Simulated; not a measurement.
**BiH3: a trial structure relaxed**

Where does BiH3 go from the start given, ReO3 type (Pm-3m, No. 221)?

Method: DFT PBE, scalar-relativistic, plane waves, PAW.

## Step 1: The system as given

The structure is cubic, space group Pm-3m (No. 221). The conventional cell has a = 3.955 Å, b = 3.955 Å, c = 3.955 Å, α = 90.00°, β = 90.00°, γ = 90.00°. Bi (site symmetry m-3m) has 6 H at 1.98 Å as nearest neighbours. Around H (site symmetry 4/mmm) lie 2 Bi at 1.98 Å.

As a file:

```xyz
4
Lattice="3.9549 0.0000 0.0000 0.0000 3.9549 0.0000 0.0000 0.0000 3.9549" Properties=species:S:1:pos:R:3 pbc="T T T"
Bi    0.0000    0.0000    0.0000
H     1.9775    0.0000    0.0000
H     0.0000    1.9775    0.0000
H     0.0000    0.0000    1.9775
```

This is candidate A: ReO3 type (Pm-3m, No. 221).

## Step 2: Probe: one point at the start (candidate A)

Input file input.yaml:

```yaml
crystal:
  lattice:
    - [3.9549205579, 0.0, 0.0]
    - [0.0, 3.9549205579, 0.0]
    - [0.0, 0.0, 3.9549205579]
  atoms:
    - { symbol: Bi, position: [0.0, 0.0, 0.0] }
    - { symbol: H, position: [0.5, 0.0, 0.0] }
    - { symbol: H, position: [0.0, 0.5, 0.0] }
    - { symbol: H, position: [0.0, 0.0, 0.5] }
basis:
  ecutwfc: 420
kpoints:
  mp_grid: { grid: [4, 4, 4] }
hamiltonian:
  xc: pbe
scf:
  occupations: { method: gaussian, width: 0.1 }
  lower_state_search: "off"
output:
  forces: true
  stress: true
  eigenvalues: true
```

Launch:

```
> dft run input.yaml --threads 1 --pin off --max-ram 2560MiB --backend cpu --events-out ev --progress --plain --runs-dir out
```

The log of the run, shortened:

```text
Warning: RAYON_NUM_THREADS=1 ignored (pool sized by the plan → 1); use --threads N
[...]
Pseudopotentials: kind: paw
Pseudopotential: Bi, paw, valence charge 15, recommended cutoff 420 eV (normal), Bi.paw
Pseudopotential: H, paw, valence charge 1, recommended cutoff 420 eV (normal), H.paw
Functional definition: PBE
[...]
Crystal: 4 atoms, lattice volume = 61.860 Å³
Basis set: ecut = 420 eV, 1213 PW (Γ), exchange–correlation on 54×54×54 points (8 copies of the dense FFT grid, shifted against one another)
Bands: 13, of which v1, the nominal top of the filled ones, is band 9 counted from 1 (8 counted from 0)
Symmetry: 48 space group operations
Space group: Pm-3m (ITA 221), of the structure as read, at distance tolerance 4.0e-5 Å
[...]
Free energy (F): -12441.352067 eV
[...]
E sigma→0 (E₀):  -12441.346886 eV
Entropy (-TS):   -0.010361 eV (-2.590 meV/atom)
Fermi energy:    5.495464 eV
[...]
--- Forces (eV/Å), atoms counted from 1 ---
  atom   1  Bi    -0.00000000    -0.00000000     0.00000000
  atom   2  H     -0.00000000    -0.00000000    -0.00000000
  atom   3  H      0.00000000     0.00000000    -0.00000000
  atom   4  H      0.00000000    -0.00000000     0.00000000
[...]
--- Stress (GPa, compression-positive) ---
       10.510420       0.000000       0.000000
       -0.000000      10.510420       0.000000
        0.000000       0.000000      10.510420
  P = ⅓ Tr σ = 10.5104 GPa (105.104 kbar)
--- Band table (eV; the first three rows and the last of 10) ---
  k-point 0: bands = ["-18.1405", "-18.1405", "-17.9786", "-17.9786", "-17.9786", "-8.1634", "3.1249", "3.1249", "5.1745", "5.1745", "5.1745", "7.2363", "13.1118"]
[...]
```

Run time: 0.91 s. Hardware: 1 thread of Intel Xeon Platinum 8488C (Sapphire Rapids), shared host; peak memory 0.32 GiB.

From the probe: pressure 10.5 GPa, largest force 0.00 eV/Å, gap on this mesh none (metal). Stress or forces are large, so a loose relaxation on a coarse mesh comes first.

## Step 3: Coarse relaxation (candidate A)

input.yaml, as its differences from that of step 2:

```diff
@@ -23 +23,6 @@
   eigenvalues: true
+relax:
+  adjacent_minimum: "off"
+  f_tol: 0.04
+  max_steps: 70
+  cell: { stress_tol: 0.4 }
```

Launch:

```
> dft run input.yaml --threads 1 --pin off --max-ram 2560MiB --backend cpu --events-out ev --progress --plain --runs-dir out
```

The log of the run:

```text
Warning: RAYON_NUM_THREADS=1 ignored (pool sized by the plan → 1); use --threads N
Engine: dft, x86_64-unknown-linux-gnu
Pseudopotentials: kind: paw
Pseudopotential: Bi, paw, valence charge 15, recommended cutoff 420 eV (normal), Bi.paw
Pseudopotential: H, paw, valence charge 1, recommended cutoff 420 eV (normal), H.paw
Functional definition: PBE
  parameter kappa = 0.804
  parameter beta = 0.06672455060314922
  exchange = pbe_x(kappa = kappa, mu = beta*pi^2/3)
  correlation = pbe_c(beta = beta)
Crystal: 4 atoms, lattice volume = 61.860 Å³
Basis set: ecut = 420 eV, 1213 PW (Γ), exchange–correlation on 54×54×54 points (8 copies of the dense FFT grid, shifted against one another)
Bands: 13, of which v1, the nominal top of the filled ones, is band 9 counted from 1 (8 counted from 0)
Symmetry: 48 space group operations
Space group: Pm-3m (ITA 221), of the structure as read, at distance tolerance 4.0e-5 Å
k-points: 10 of 64
Non-local potential: Bi, projectors of the file, l = 0: 2, l = 1: 2, l = 2: 2, l = 3: 2
Non-local potential: H, projectors of the file, l = 0: 2, l = 1: 1
PAW form: soft (Blöchl's): semilocal exchange-correlation on the pseudo side does not see the compensation charge
PAW one-centre angular grid: Bi, 590 points (default); XC on 64 Gauss nodes
PAW one-centre angular grid: H, 110 points (default); XC on 64 Gauss nodes
Initial density: superposition of atomic densities (neutral atoms: chi_scale 0, normalization atom), corrected by the library's trained network
Initial wavefunctions: pseudopotential atomic-orbital guess
Functional: x = pbe(κ = 0.804, μ = 0.2195149727645171), c = pbe(β = 0.06672455060314922)
SCF iter   1: F=—  HF=-12441.358459 eV  |F-HF|=—  |Δ(HF+E_count)|=         —  Δρ=9.70e-3  dr2=5.68e-2  ethr=1.77e-3  ⟨swp⟩=6.2  Hψ=766  notcnv=0
preconditioner: auto → LDOS  [insulator: Δε(μ)=0.302 eV  Ē_g=10.243 eV  σ=0.100 eV  W_gap=0.58  n_scr=6 (ndim 8)  ℏωp=13.4 eV  f_vac=0.129  D(μ)=2.07/eV (n_scr^D=18)  ε∞_Penn≈2.7  β→1.0]
SCF iter   2: F=—  HF=-12441.349713 eV  |F-HF|=—  |Δ(HF+E_count)|=   8.75e-3  Δρ=2.88e-3  dr2=1.77e-3  ethr=3.16e-4  ⟨swp⟩=2.0  Hψ=279  notcnv=0
SCF iter   3: F=—  HF=-12441.352037 eV  |F-HF|=—  |Δ(HF+E_count)|=   2.32e-3  Δρ=6.11e-4  dr2=2.03e-4  ethr=9.83e-6  ⟨swp⟩=2.1  Hψ=237  notcnv=0
SCF iter   4: F=—  HF=-12441.352138 eV  |F-HF|=—  |Δ(HF+E_count)|=   1.00e-4  Δρ=2.98e-4  dr2=4.93e-5  ethr=1.13e-6  ⟨swp⟩=2.0  Hψ=222  notcnv=0
SCF iter   5: F=—  HF=-12441.352066 eV  |F-HF|=—  |Δ(HF+E_count)|=   7.19e-5  Δρ=4.51e-5  dr2=1.26e-6  ethr=2.74e-7  ⟨swp⟩=2.0  Hψ=222  notcnv=0
SCF iter   6: F=-12441.352067 eV  HF=-12441.352067 eV  |F-HF|=2.43e-9  |Δ(HF+E_count)|=   5.85e-7  Δρ=8.17e-6  dr2=4.19e-8  ethr=5.56e-10  ⟨swp⟩=7.3  Hψ=709  notcnv=0
SCF 1 converged in 6 iterations: F = -12441.352067 eV  dr2 = 4.19e-8
relax step   1: F+E_penalty+E_count = -12441.35206653 eV  Δ(F+E_penalty+E_count) = +0.000e0 eV  max|allowed force component| = 1.444e-30 eV/Å  Δτ_max = 0.0000 Å  P = +10.510 GPa  Ω = 61.860 Å³  (6 SCF iters, dr2 threshold 1.00e-7 eV, accepted)
Crystal: 4 atoms, lattice volume = 71.356 Å³
Basis set: ecut = 420 eV, 1365 PW (Γ), exchange–correlation on 54×54×54 points (8 copies of the dense FFT grid, shifted against one another)
Initial density: handed on by an earlier stage of this run
Initial wavefunctions: those handed on with the density
iter 1 solved again at ethr=4.58e-4 eV; its pass at ethr=3.10e-3 eV (dr2=8.25e-2 eV) is discarded
SCF iter   1: F=—  HF=-12441.726395 eV  |F-HF|=—  |Δ(HF+E_count)|=         —  Δρ=1.01e-2  dr2=8.31e-2  ethr=4.58e-4  ⟨swp⟩=1.0  Hψ=1092  notcnv=0
preconditioner: auto → LDOS  [insulator: Δε(μ)=0.230 eV  Ē_g=9.601 eV  σ=0.100 eV  W_gap=0.58  n_scr=18 (ndim 8)  ℏωp=12.4 eV  f_vac=0.251  D(μ)=2.10/eV (n_scr^D=18)  ε∞_Penn≈2.7  β→1.0]
SCF iter   2: F=—  HF=-12441.696029 eV  |F-HF|=—  |Δ(HF+E_count)|=   3.04e-2  Δρ=3.30e-3  dr2=4.55e-3  ethr=4.58e-4  ⟨swp⟩=2.0  Hψ=200  notcnv=0
SCF iter   3: F=—  HF=-12441.697844 eV  |F-HF|=—  |Δ(HF+E_count)|=   1.82e-3  Δρ=6.16e-4  dr2=5.52e-4  ethr=2.53e-5  ⟨swp⟩=2.0  Hψ=185  notcnv=0
SCF iter   4: F=—  HF=-12441.697951 eV  |F-HF|=—  |Δ(HF+E_count)|=   1.07e-4  Δρ=2.06e-4  dr2=6.82e-5  ethr=3.07e-6  ⟨swp⟩=2.2  Hψ=165  notcnv=0
SCF iter   5: F=—  HF=-12441.698031 eV  |F-HF|=—  |Δ(HF+E_count)|=   7.97e-5  Δρ=9.90e-5  dr2=4.67e-6  ethr=3.79e-7  ⟨swp⟩=2.1  Hψ=216  notcnv=0
SCF iter   6: F=-12441.698029 eV  HF=-12441.698029 eV  |F-HF|=1.22e-7  |Δ(HF+E_count)|=   1.78e-6  Δρ=1.23e-5  dr2=5.40e-8  ethr=2.22e-9  ⟨swp⟩=5.6  Hψ=731  notcnv=0
SCF 2 converged in 6 iterations: F = -12441.698029 eV  dr2 = 5.40e-8
relax step   2: F+E_penalty+E_count = -12441.69802921 eV  Δ(F+E_penalty+E_count) = -3.460e-1 eV  max|allowed force component| = 2.758e-31 eV/Å  Δτ_max = 0.0000 Å  P = +2.276 GPa  Ω = 71.356 Å³  energy of the carried Pulay correction = -6.683e-3 eV  (6 SCF iters, dr2 threshold 4.00e-7 eV, accepted)
Crystal: 4 atoms, lattice volume = 74.511 Å³
Basis set: ecut = 420 eV, 1419 PW (Γ), exchange–correlation on 54×54×54 points (8 copies of the dense FFT grid, shifted against one another)
iter 1 solved again at ethr=3.13e-5 eV; its pass at ethr=3.10e-3 eV (dr2=5.63e-3 eV) is discarded
SCF iter   1: F=—  HF=-12441.725188 eV  |F-HF|=—  |Δ(HF+E_count)|=         —  Δρ=2.40e-3  dr2=5.46e-3  ethr=3.13e-5  ⟨swp⟩=1.9  Hψ=985  notcnv=0
preconditioner: auto → LDOS  [metal: Δε(μ)=0.086 eV  Ē_g=9.479 eV  σ=0.100 eV  W_gap=0.40  n_scr=18 (ndim 8)  ℏωp=12.2 eV  f_vac=0.235  D(μ)=2.68/eV (n_scr^D=18)  β→1.0]
SCF iter   2: F=—  HF=-12441.723583 eV  |F-HF|=—  |Δ(HF+E_count)|=   1.61e-3  Δρ=6.50e-4  dr2=5.56e-4  ethr=3.03e-5  ⟨swp⟩=1.4  Hψ=137  notcnv=0
SCF iter   3: F=—  HF=-12441.723619 eV  |F-HF|=—  |Δ(HF+E_count)|=   3.60e-5  Δρ=1.59e-4  dr2=4.58e-5  ethr=3.09e-6  ⟨swp⟩=2.4  Hψ=162  notcnv=0
SCF iter   4: F=—  HF=-12441.723714 eV  |F-HF|=—  |Δ(HF+E_count)|=   9.52e-5  Δρ=1.18e-4  dr2=7.09e-6  ethr=2.54e-7  ⟨swp⟩=2.0  Hψ=221  notcnv=0
SCF iter   5: F=—  HF=-12441.723712 eV  |F-HF|=—  |Δ(HF+E_count)|=   1.79e-6  Δρ=3.14e-5  dr2=1.01e-6  ethr=3.94e-8  ⟨swp⟩=2.0  Hψ=192  notcnv=0
SCF iter   6: F=-12441.723712 eV  HF=-12441.723712 eV  |F-HF|=9.80e-9  |Δ(HF+E_count)|=   8.85e-8  Δρ=4.63e-6  dr2=2.17e-8  ethr=2.22e-9  ⟨swp⟩=6.7  Hψ=662  notcnv=0
SCF 3 converged in 6 iterations: F = -12441.723712 eV  dr2 = 2.17e-8
relax step   3: F+E_penalty+E_count = -12441.72371186 eV  Δ(F+E_penalty+E_count) = -2.568e-2 eV  max|allowed force component| = 1.069e-31 eV/Å  Δτ_max = 0.0000 Å  P = +0.621 GPa  Ω = 74.511 Å³  energy of the carried Pulay correction = -8.699e-3 eV  (6 SCF iters, dr2 threshold 4.00e-7 eV, accepted)
Crystal: 4 atoms, lattice volume = 75.768 Å³
iter 1 solved again at ethr=4.13e-6 eV; its pass at ethr=3.10e-3 eV (dr2=7.43e-4 eV) is discarded
SCF iter   1: F=—  HF=-12441.725685 eV  |F-HF|=—  |Δ(HF+E_count)|=         —  Δρ=7.73e-4  dr2=6.77e-4  ethr=4.13e-6  ⟨swp⟩=2.4  Hψ=957  notcnv=0
preconditioner: auto → LDOS  [insulator: Δε(μ)=0.211 eV  Ē_g=9.512 eV  σ=0.100 eV  W_gap=0.54  n_scr=18 (ndim 8)  ℏωp=12.1 eV  f_vac=0.228  D(μ)=2.97/eV (n_scr^D=26)  ε∞_Penn≈2.6  β→1.0]
SCF iter   2: F=—  HF=-12441.725528 eV  |F-HF|=—  |Δ(HF+E_count)|=   1.57e-4  Δρ=2.56e-4  dr2=1.12e-4  ethr=3.76e-6  ⟨swp⟩=1.0  Hψ=130  notcnv=0
SCF iter   3: F=—  HF=-12441.725654 eV  |F-HF|=—  |Δ(HF+E_count)|=   1.26e-4  Δρ=6.54e-5  dr2=7.85e-6  ethr=6.22e-7  ⟨swp⟩=2.2  Hψ=164  notcnv=0
SCF iter   4: F=—  HF=-12441.725653 eV  |F-HF|=—  |Δ(HF+E_count)|=   8.99e-7  Δρ=4.87e-5  dr2=1.16e-6  ethr=4.36e-8  ⟨swp⟩=2.0  Hψ=222  notcnv=0
SCF iter   5: F=-12441.725653 eV  HF=-12441.725653 eV  |F-HF|=4.12e-8  |Δ(HF+E_count)|=   3.68e-7  Δρ=1.19e-5  dr2=1.29e-7  ethr=2.22e-9  ⟨swp⟩=6.1  Hψ=635  notcnv=0
SCF 4 converged in 5 iterations: F = -12441.725653 eV  dr2 = 1.29e-7
relax step   4: F+E_penalty+E_count = -12441.72565295 eV  Δ(F+E_penalty+E_count) = -1.941e-3 eV  max|allowed force component| = 1.280e-31 eV/Å  Δτ_max = 0.0000 Å  P = +0.082 GPa  Ω = 75.768 Å³  energy of the carried Pulay correction = -9.476e-3 eV  (5 SCF iters, dr2 threshold 4.00e-7 eV, accepted)
Basis set: ecut = 420 eV, 1419 PW (Γ), exchange–correlation on 60×60×60 points (8 copies of the dense FFT grid, shifted against one another)
Initial wavefunctions: pseudopotential atomic-orbital guess (no wavefunctions were taken with the density)
iter 1 solved again at ethr=9.42e-7 eV; its pass at ethr=3.10e-3 eV (dr2=1.70e-4 eV) is discarded
SCF iter   1: F=—  HF=-12441.721258 eV  |F-HF|=—  |Δ(HF+E_count)|=         —  Δρ=1.23e-3  dr2=1.82e-4  ethr=9.42e-7  ⟨swp⟩=2.6  Hψ=1095  notcnv=0
preconditioner: auto → LDOS  [insulator: Δε(μ)=0.211 eV  Ē_g=9.477 eV  σ=0.100 eV  W_gap=0.58  n_scr=18 (ndim 8)  ℏωp=12.1 eV  f_vac=0.225  D(μ)=3.06/eV (n_scr^D=26)  ε∞_Penn≈2.6  β→1.0]
SCF iter   2: F=—  HF=-12441.739483 eV  |F-HF|=—  |Δ(HF+E_count)|=   1.82e-2  Δρ=1.49e-4  dr2=2.10e-5  ethr=9.42e-7  ⟨swp⟩=2.4  Hψ=212  notcnv=0
SCF iter   3: F=—  HF=-12441.739461 eV  |F-HF|=—  |Δ(HF+E_count)|=   2.25e-5  Δρ=8.04e-5  dr2=7.90e-6  ethr=1.16e-7  ⟨swp⟩=2.4  Hψ=206  notcnv=0
SCF iter   4: F=—  HF=-12441.739500 eV  |F-HF|=—  |Δ(HF+E_count)|=   3.93e-5  Δρ=4.62e-5  dr2=2.64e-6  ethr=4.39e-8  ⟨swp⟩=2.3  Hψ=167  notcnv=0
SCF iter   5: F=—  HF=-12441.739507 eV  |F-HF|=—  |Δ(HF+E_count)|=   6.17e-6  Δρ=1.71e-5  dr2=5.01e-7  ethr=1.47e-8  ⟨swp⟩=2.3  Hψ=177  notcnv=0
SCF iter   6: F=—  HF=-12441.739488 eV  |F-HF|=—  |Δ(HF+E_count)|=   1.88e-5  Δρ=1.97e-6  dr2=5.17e-9  ethr=2.79e-9  ⟨swp⟩=2.4  Hψ=197  notcnv=0
SCF iter   7: F=-12441.739488 eV  HF=-12441.739488 eV  |F-HF|=7.64e-11  |Δ(HF+E_count)|=   1.26e-9  Δρ=4.71e-7  dr2=1.97e-10  ethr=1.42e-11  ⟨swp⟩=5.2  Hψ=495  notcnv=0
SCF 5 converged in 7 iterations: F = -12441.739488 eV  dr2 = 1.97e-10
relax step   5: F+E_penalty+E_count = -12441.73948773 eV  Δ(F+E_penalty+E_count) = -1.383e-2 eV  max|allowed force component| = 1.889e-31 eV/Å  Δτ_max = 0.0000 Å  P = +0.193 GPa  Ω = 75.768 Å³  stress off target by 1.93e-1 GPa  SCF on the basis re-selected at this cell (its energy is not comparable with the rows above)  (7 SCF iters)
basis re-selected at this cell: Δ(F+E_penalty+E_count) = -1.383e-2 eV, ΔP = +0.111 GPa vs the last step (what re-selecting the basis moved, of the pressure what is left beyond the Pulay correction that the steps carried, after the strain that the cell walked since its last selection, with what the two solves' SCF thresholds leave and, on support functions, any second-order correction that the steps lacked; it is no measure of the basis error at this ecutwfc). The dense FFT grid was sized anew with the basis: this SCF ran on 30×30×30 points, the steps before it on 27×27×27, so part of this shift can come from that change (see relax.cell in the input reference). This SCF's stress stands 1.93e-1 GPa from its target on what of the cell is left free (relax.cell.stress_tol is 4.00e-1 GPa) and its largest allowed force component is 1.89e-31 eV/Å (relax.f_tol is 4.00e-2 eV/Å): within both
SCF converged after 7 iterations
Free energy (F): -12441.739488 eV
Harris-Foulkes:  -12441.739488 eV  (|F-HF|=7.64e-11)
Internal energy: -12441.724522 eV  (E = F + TS)
E sigma→0 (E₀):  -12441.732005 eV
Entropy (-TS):   -0.014965 eV (-3.741 meV/atom)
Fermi energy:    3.387559 eV
--- Per-component energies (eV) ---
  E_band       = -217.972790
  E_kinetic    = 339.726331
  E_local      = -2110.684965  (includes V_loc(G=0)·N_el)
  E_nonlocal   = 566.138067
  E_hartree    = 726.141084
  E_xc         = -176.577072
  E_vxc        = -176.717224  (∫ρ·V_xc dr)
  E_paw        = -10665.133900  (= ΣΔE_a)
  E_vpaw       = -288.713446  (= ΣTr[D̂ρ^β])
  E_aug_tail   = -0.004128  (compensation charges beyond the density's cutoff)
  E_ewald      = -1121.329939
  E_smearing   = -0.014965  (= −TS)
  E_closure    = -0.000000  (closes the sum)
  Σ components = -12441.739488   (vs F -12441.739488, Δ=0.00e0)
--- Forces (eV/Å), atoms counted from 1 ---
  atom   1  Bi    -0.00000000     0.00000000     0.00000000
  atom   2  H     -0.00000000     0.00000000     0.00000000
  atom   3  H     -0.00000000    -0.00000000    -0.00000000
  atom   4  H     -0.00000000    -0.00000000     0.00000000
  max |Σ_I F_I| component: 2.96e-31 eV/Å
--- Stress (GPa, compression-positive) ---
        0.193012      -0.000000       0.000000
       -0.000000       0.193012      -0.000000
        0.000000      -0.000000       0.193012
  P = ⅓ Tr σ = 0.1930 GPa (1.930 kbar)
--- Band table (eV; the first three rows and the last of 10) ---
  k-point 0: bands = ["-20.0285", "-20.0285", "-19.9675", "-19.9675", "-19.9675", "-9.0677", "1.4106", "1.4106", "3.1855", "3.1855", "3.1855", "4.2696", "10.4811"]
  k-point 1: bands = ["-20.0282", "-20.0076", "-19.9700", "-19.9700", "-19.9673", "-8.8146", "-1.0562", "1.4784", "3.3960", "3.3960", "3.4330", "7.5226", "9.4803"]
  k-point 2: bands = ["-20.0280", "-19.9866", "-19.9725", "-19.9725", "-19.9672", "-8.5038", "-2.4798", "1.5491", "3.6336", "3.6336", "3.7225", "7.7296", "10.9134"]
  k-point 9: bands = ["-19.9776", "-19.9776", "-19.9776", "-19.9642", "-19.9642", "-7.1895", "-2.0043", "-2.0043", "-2.0043", "7.3072", "7.3072", "7.3072", "9.7371"]
--- Relaxed structure (4 steps of the walk, 4 accepted, 1 SCFs on fresh bases) ---
  F+E_penalty+E_count = -12441.73948773 eV   max|allowed force component| = 1.889e-31 eV/Å   (the final SCF, on the basis selected at the relaxed cell)
  cell:  # Å, volume = 75.7681 Å³
    - [4.231510835650502, 9.830267424476513e-35, -4.49383653690355e-34]
    - [3.5509333349639657e-34, 4.231510835650502, -1.9259299443872356e-34]
    - [-3.8518598887744713e-34, 0.0, 4.231510835650502]
  atoms:
    - { symbol: Bi, position: [2.3374587675580076e-33, 2.4348528828728593e-35, 5.681323393370127e-35] }
    - { symbol: H, position: [0.5, 4.301573426408849e-34, -2.434852882872791e-35] }
    - { symbol: H, position: [-1.2011940888839599e-33, 0.5, -2.4348528828729283e-35] }
    - { symbol: H, position: [-1.1362646786740226e-33, -8.927793903867465e-35, 0.5] }
```

Wall time 4.2 s (1 thread of Intel Xeon Platinum 8488C (Sapphire Rapids), shared host); peak memory 0.34 GiB.

Relaxation path:

```
step  energy from step 1 (eV/cell)  largest force component (eV/Å)  pressure (GPa)  volume (Å³)
   1                        0.0000                          0.0000           10.51        61.86
   2                       -0.3460                          0.0000            2.28        71.36
   3                       -0.3716                          0.0000            0.62        74.51
   4                       -0.3736                          0.0000            0.08        75.77
   5                       -0.3874                          0.0000            0.19        75.77
```

Step 1 is the start. Step 5 repeats the geometry before it on a plane-wave basis chosen anew for that cell, so its energy need not be comparable with the rows above.

|  | before | after | change |
| --- | --- | --- | --- |
| a (Å) | 3.955 | 4.232 | +7.0 % |
| b (Å) | 3.955 | 4.232 | +7.0 % |
| c (Å) | 3.955 | 4.232 | +7.0 % |
| volume (Å³/atom) | 15.47 | 18.94 | +22.5 % |
| shortest distance (Å) | 1.977 | 2.116 | +7.0 % |
| space group (0.01 Å) | Pm-3m | Pm-3m | same |

Forces and stress were held to the start's 48 operations: a distortion of lower symmetry was not tested.

[end of part 1 of 3]
